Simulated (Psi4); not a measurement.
**CH5FOSi (SMILES CO[SiH2]F) at B3LYP/def2-SVP**

Aim: the vertical ionisation energy of CH5FOSi at B3LYP/def2-SVP, from 2 runs. 

Program for the calculation: Psi4 1.11.

2 further runs of the same task are left out: 2 set aside as unsound or not needed.

## (1) The molecule

CH5FOSi: 9 atoms, total charge 0, spin state singlet. As SMILES, `CO[SiH2]F`. Geometry: relaxed at PBE0-D4/def2-TZVP. This is one conformer, not always the lowest.

Bond lengths: C1–O2 1.412 Å, O2–Si3 1.623 Å, Si3–F4 1.598 Å, C1–H5 1.094 Å, C1–H6 1.091 Å, C1–H7 1.096 Å, Si3–H8 1.474 Å, Si3–H9 1.483 Å. Some angles: C1–O2–Si3 125.2°, O2–Si3–F4 111.1°, O2–C1–H5 110.6°, O2–C1–H6 108.3°, O2–C1–H7 111.7°, O2–Si3–H8 106.8°, O2–Si3–H9 110.6°, F4–Si3–H8 108.2°, F4–Si3–H9 105.9°, H5–C1–H6 108.8°.

## (2) A single-point energy at B3LYP/def2-SVP

Input file ch5fosi.py:

```python
import psi4

psi4.set_memory('1600 MB')
psi4.set_num_threads(1)
psi4.core.set_output_file('ch5fosi.out', False)

molecule = psi4.geometry("""
C     -0.52950126     2.17450785    -1.30088746
O     -1.40520035    -0.12132042    -0.26078221
Si     0.31917474    -2.13104415     1.28482479
F      2.27145080    -3.52471717    -0.54820955
H      0.35829207     1.85004188    -3.13845715
H     -2.14653990     3.42720730    -1.55524460
H      0.83790456     3.10576489    -0.05480206
H     -1.41389309    -4.04722644     2.32795361
H      1.87536421    -0.82051908     3.21310133
units au
symmetry c1
no_reorient
no_com
""")

options = {'basis': 'def2-SVP', 'reference': 'rks', 'puream': True, 'e_convergence': 1e-09, 'd_convergence': 1e-08, 'scf_type': 'pk', 'dft_radial_points': 99, 'dft_spherical_points': 590}
psi4.set_options(options)

result, w = psi4.energy("b3lyp", return_wfn=True)
print(f'total energy {result:.8f} hartree = {result * 27.211386:.5f} eV')
for k, v in sorted(psi4.core.scalar_variables().items()):
    print(f'{k:45s} {v:18.10f}')
```

Started as:

```
$ python ch5fosi.py
```

ch5fosi.out:

```text
[...]
  Running in c1 symmetry.
[...]
  Nuclear repulsion =  182.271974624346029
[...]
  Multiplicity = 1
[...]
  Nalpha       = 21
  Nbeta        = 21
[...]
    Number of basis functions: 85
[...]
   @RKS iter   1:  -505.30919436254334   -3.52232e-01   8.23771e-03 ADIIS/DIIS
[...]
   @RKS iter  11:  -505.51807076278078   -1.47793e-12   3.50030e-09 DIIS
[...]
    Orbital Energies [Eh]
    ---------------------
    Doubly Occupied:
       1A    -66.169304     2A    -24.670115     3A    -19.142021
       4A    -10.248499     5A     -5.331556     6A     -3.695687
       7A     -3.693600     8A     -3.691648     9A     -1.159857
      10A     -1.016877    11A     -0.697244    12A     -0.558532
      13A     -0.491255    14A     -0.472492    15A     -0.470512
      16A     -0.437547    17A     -0.434529    18A     -0.402835
      19A     -0.349306    20A     -0.320300    21A     -0.307856
[...]
  @RKS Final Energy:  -505.51807076278078
   => Energetics <=
    Nuclear Repulsion Energy =            182.2719746243460293
    One-Electron Energy =               -1060.6909262967587892
    Two-Electron Energy =                 411.1550447143675910
    DFT Exchange-Correlation Energy =     -38.2541638047356614
    Empirical Dispersion Energy =           0.0000000000000000
    VV10 Nonlocal Energy =                  0.0000000000000000
    Total Energy =                       -505.5180707627807806
[...]
 Multipole Moments:
 ------------------------------------------------------------------------------------
     Multipole            Electronic (a.u.)      Nuclear  (a.u.)        Total (a.u.)
 ------------------------------------------------------------------------------------
 L = 1.  Multiply by 2.5417464519 to convert [e a0] to [Debye]
 Dipole X            :        -10.0235268           10.0040211           -0.0195057
 Dipole Y            :         46.5964402          -45.9653203            0.6311198
 Dipole Z            :         -3.8457209            3.9546298            0.1089089
 Magnitude           :                                                    0.6407448
[...]
```

On the terminal:

```text
total energy -505.51807076 hartree = -13755.84735 eV
CURRENT ENERGY                                   -505.5180707628
CURRENT REFERENCE ENERGY                         -505.5180707628
DD SOLVATION ENERGY                                 0.0000000000
DFT FUNCTIONAL TOTAL ENERGY                      -505.5180707628
DFT TOTAL ENERGY                                 -505.5180707628
DFT VV10 ENERGY                                     0.0000000000
DFT XC ENERGY                                     -38.2541638047
GRID ELECTRONS ALPHA                               21.0000005202
GRID ELECTRONS BETA                                21.0000005202
GRID ELECTRONS TOTAL                               42.0000010404
NUCLEAR REPULSION ENERGY                          182.2719746243
ONE-ELECTRON ENERGY                             -1060.6909262968
PCM POLARIZATION ENERGY                             0.0000000000
PE ENERGY                                           0.0000000000
SCF ITERATION ENERGY                             -505.5180707628
SCF ITERATIONS                                     11.0000000000
SCF TOTAL ENERGY                                 -505.5180707628
TWO-ELECTRON ENERGY                               411.1550447144
XC GRID RADIAL POINTS                              99.0000000000
XC GRID SPHERICAL POINTS                          590.0000000000
XC GRID TOTAL POINTS                           499002.0000000000
```

Run time: 21 s. Hardware: 1 thread of Intel Xeon Platinum 8259CL at 2.50GHz (Skylake/Cascade Lake), shared host; peak memory 0.82 GiB.

## (3) The doublet cation: energy and forces at UB3LYP/def2-SVP

Input file ch5fosi.inp:

```
memory 1600 mb

molecule {
  1 2
  C     -0.280200     1.150700    -0.688400
  O     -0.743600    -0.064200    -0.138000
  Si     0.168900    -1.127700     0.679900
  F      1.202000    -1.865200    -0.290100
  H      0.189600     0.979000    -1.660800
  H     -1.135900     1.813600    -0.823000
  H      0.443400     1.643500    -0.029000
  H     -0.748200    -2.141700     1.231900
  H      0.992400    -0.434200     1.700300
  symmetry c1
}

set {
  basis def2-SVP
  reference uks
  puream true
  e_convergence 1e-09
  d_convergence 1e-08
  scf_type pk
  dft_radial_points 99
  dft_spherical_points 590
  maxiter 100
}

E, wfn = gradient('b3lyp', return_wfn=True)
```

Started as:

```
$ psi4 ch5fosi.inp ch5fosi.out -n 1
```

ch5fosi.out:

```text
[...]
  Running in c1 symmetry.
[...]
  Nuclear repulsion =  182.271974550983259
[...]
  Multiplicity = 2
[...]
  Nalpha       = 21
  Nbeta        = 20
[...]
    Number of basis functions: 85
[...]
   @UKS iter   1:  -504.90068969916547    5.62730e-02   7.67066e-03 ADIIS/DIIS
[...]
   @UKS iter  18:  -505.11352178316685   -1.19371e-12   4.55499e-09 DIIS
[...]
   @S^2 Observed:                7.560870265E-01
[...]
  @UKS Final Energy:  -505.11352178316685
   => Energetics <=
    Nuclear Repulsion Energy =            182.2719745509832592
    One-Electron Energy =               -1049.9575478049684989
    Two-Electron Energy =                 400.5205628604952608
    DFT Exchange-Correlation Energy =     -37.9485113896768667
    Empirical Dispersion Energy =           0.0000000000000000
    VV10 Nonlocal Energy =                  0.0000000000000000
    Total Energy =                       -505.1135217831668456
[...]
 Multipole Moments:
 ------------------------------------------------------------------------------------
     Multipole            Electronic (a.u.)      Nuclear  (a.u.)        Total (a.u.)
 ------------------------------------------------------------------------------------
 L = 1.  Multiply by 2.5417464519 to convert [e a0] to [Debye]
 Dipole X            :          1.5870519           -1.9439440           -0.3568921
 Dipole Y            :         -4.3996616            5.9446443            1.5449827
 Dipole Z            :         -0.1076205            0.5177225            0.4101020
 Magnitude           :                                                    1.6378422
[...]
  -Total Gradient:
     Atom            X                  Y                   Z
    ------   -----------------  -----------------  -----------------
       1        0.030907938621    -0.002437803396     0.006946167397
       2        0.006414865756    -0.056975820409     0.009299304438
       3       -0.020707410786     0.072048859233    -0.017656568081
       4       -0.003463754370    -0.005789955405     0.003972813213
       5       -0.010901976422     0.003700788284     0.011150491905
       6        0.005273664573    -0.001246144354     0.001979624736
       7       -0.011806595068     0.002060560646    -0.005165125480
       8        0.002935180698     0.001425772794    -0.002675306953
       9        0.001314551508    -0.012788768955    -0.007867588515
[...]
```

It took 57 s on 1 thread of Intel Xeon Platinum 8259CL at 2.50GHz (Skylake/Cascade Lake), shared host; peak memory 0.83 GiB.

## (4) Results

Level: B3LYP/def2-SVP.

| quantity | value |
| --- | --- |
| singlet CH5FOSi: total energy | -505.51807 Eh |
| singlet CH5FOSi: dipole moment | 1.63 D |
| singlet CH5FOSi: HOMO energy | -8.38 eV |
| singlet CH5FOSi: LUMO energy | 1.24 eV |
| singlet CH5FOSi: HOMO–LUMO gap | 9.62 eV |
| doublet cation: total energy | -505.11352 Eh |
| doublet cation: HOMO energy (highest over α and β) | -15.26 eV |
| doublet cation: LUMO energy (lowest over α and β) | -13.59 eV |
| doublet cation: ⟨S²⟩ | 0.756 |
| doublet cation: largest force on an atom | 3.960 eV/Å |
| vertical ionisation energy (to the doublet cation) | 11.008 eV |

The vertical ionisation energy comes to 11.01 eV (254 kcal/mol). The negative HOMO energy of the first species, 8.38 eV, lies 2.63 eV below that difference.
